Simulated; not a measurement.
# GeNH4 (doublet): inputs that go wrong at a displaced geometry (v2)

2 inputs are run for GeNH4 (doublet) as typed; the log has to tell whether the result can be used and what must change.

The runs use an electronic-structure code, Gaussian basis; the settings change from run to run.

24 further runs of the same task are left out: 1 for a known fault of the program, 12 that didn't finish, 11 set aside as unsound or not needed.

## Step 1: The geometry

The geometry is a PBE0/def2-TZVP stationary point (not a proven minimum) with its atoms shifted at random (size 0.100 Å). No spin-orbit coupling is included. 

6 atoms, charge 0, spin multiplicity 2.

Atoms are counted from 1 here; the program's logs count them from 0.

Bond lengths: Ge1–N2 1.864 Å, Ge1–H3 1.523 Å, Ge1–H4 1.579 Å, Ge1–H5 1.651 Å, N2–H6 1.000 Å. Angles: N2–Ge1–H3 114.0°, N2–Ge1–H4 110.7°, N2–Ge1–H5 97.8°, H3–Ge1–H4 114.7°, H3–Ge1–H5 109.9°, H4–Ge1–H5 108.4°, Ge1–N2–H6 114.3°.

Geometry (Å):

```
atom    x (Å)    y (Å)    z (Å)
 Ge1   0.0274   0.0150   0.2961
  N2  -0.1374  -0.1175  -1.5560
  H3  -0.0608   1.4408   0.8249
  H4   1.2800  -0.8003   0.8051
  H5  -1.3385  -0.8194   0.7023
  H6   0.0528   0.7317  -2.0481
```

## Step 2: Try 1

The input, in.yaml:

```yaml
crystal:
  periodic: [false, false, false]
  atoms:
    - {symbol: Ge, position_ang: [0.027427, 0.014995, 0.296083]}
    - {symbol: N, position_ang: [-0.137447, -0.117541, -1.555959]}
    - {symbol: H, position_ang: [-0.060827, 1.440765, 0.824856]}
    - {symbol: H, position_ang: [1.280035, -0.800289, 0.805134]}
    - {symbol: H, position_ang: [-1.338530, -0.819423, 0.702251]}
    - {symbol: H, position_ang: [0.052753, 0.731662, -2.048096]}
basis:
  gaussian: {orbitals: STO-3G}
magnetization: {spin_polarized: false, initial_magnetization: 1}
correlation: {method: sc_nevpt2, electrons: outside_noble_gas}
scf: {lower_state_search: full}
```

On the command line:

```console
dft run in.yaml --threads 1 --pin off --events-out ev --progress --plain --max-ram 2393MiB
```

Output:

```text
Error: this correlation method needs an active space: name one as the reference
```

Wall time 0.06 s (1 thread of AMD EPYC 7R43, shared host).

What is wrong: The run was refused. This method needs an active space and has none. Cure: add an active_space block.

## Step 3: Try 2

The input, in.yaml:

```yaml
crystal:
  periodic: [false, false, false]
  atoms:
    - {symbol: Ge, position_ang: [0.027427, 0.014995, 0.296083]}
    - {symbol: N, position_ang: [-0.137447, -0.117541, -1.555959]}
    - {symbol: H, position_ang: [-0.060827, 1.440765, 0.824856]}
    - {symbol: H, position_ang: [1.280035, -0.800289, 0.805134]}
    - {symbol: H, position_ang: [-1.338530, -0.819423, 0.702251]}
    - {symbol: H, position_ang: [0.052753, 0.731662, -2.048096]}
basis:
  gaussian: {orbitals: cc-pVDZ}
correlation: {method: fic_mrcisd_q, electrons: valence, active_space: {window: {electrons: 3, orbitals: 3}}}
magnetization: {spin_polarized: true, initial_magnetization: 1}
```

The command is unchanged.

Output:

```text
Error: invalid value for `correlation.active_space`: it starts from restricted Hartree–Fock orbitals; set hamiltonian.xc: hf without magnetization.spin_polarized
```

It took 0.03 s on 1 thread of AMD EPYC 7R43, shared host.

**Diagnosis.** The run was refused. An active space is asked on unrestricted orbitals. To mend it, drop spin_polarized: true.

## Step 4: How the runs ended

```
try                  level    ended                                              cause    time
  1     'sc_nevpt2'/STO-3G  refused     this method needs an active space and has none  0.06 s
  2  MRCISD+Q(3,3)/cc-pVDZ  refused  an active space is asked on unrestricted orbitals  0.03 s
```

2 refused.
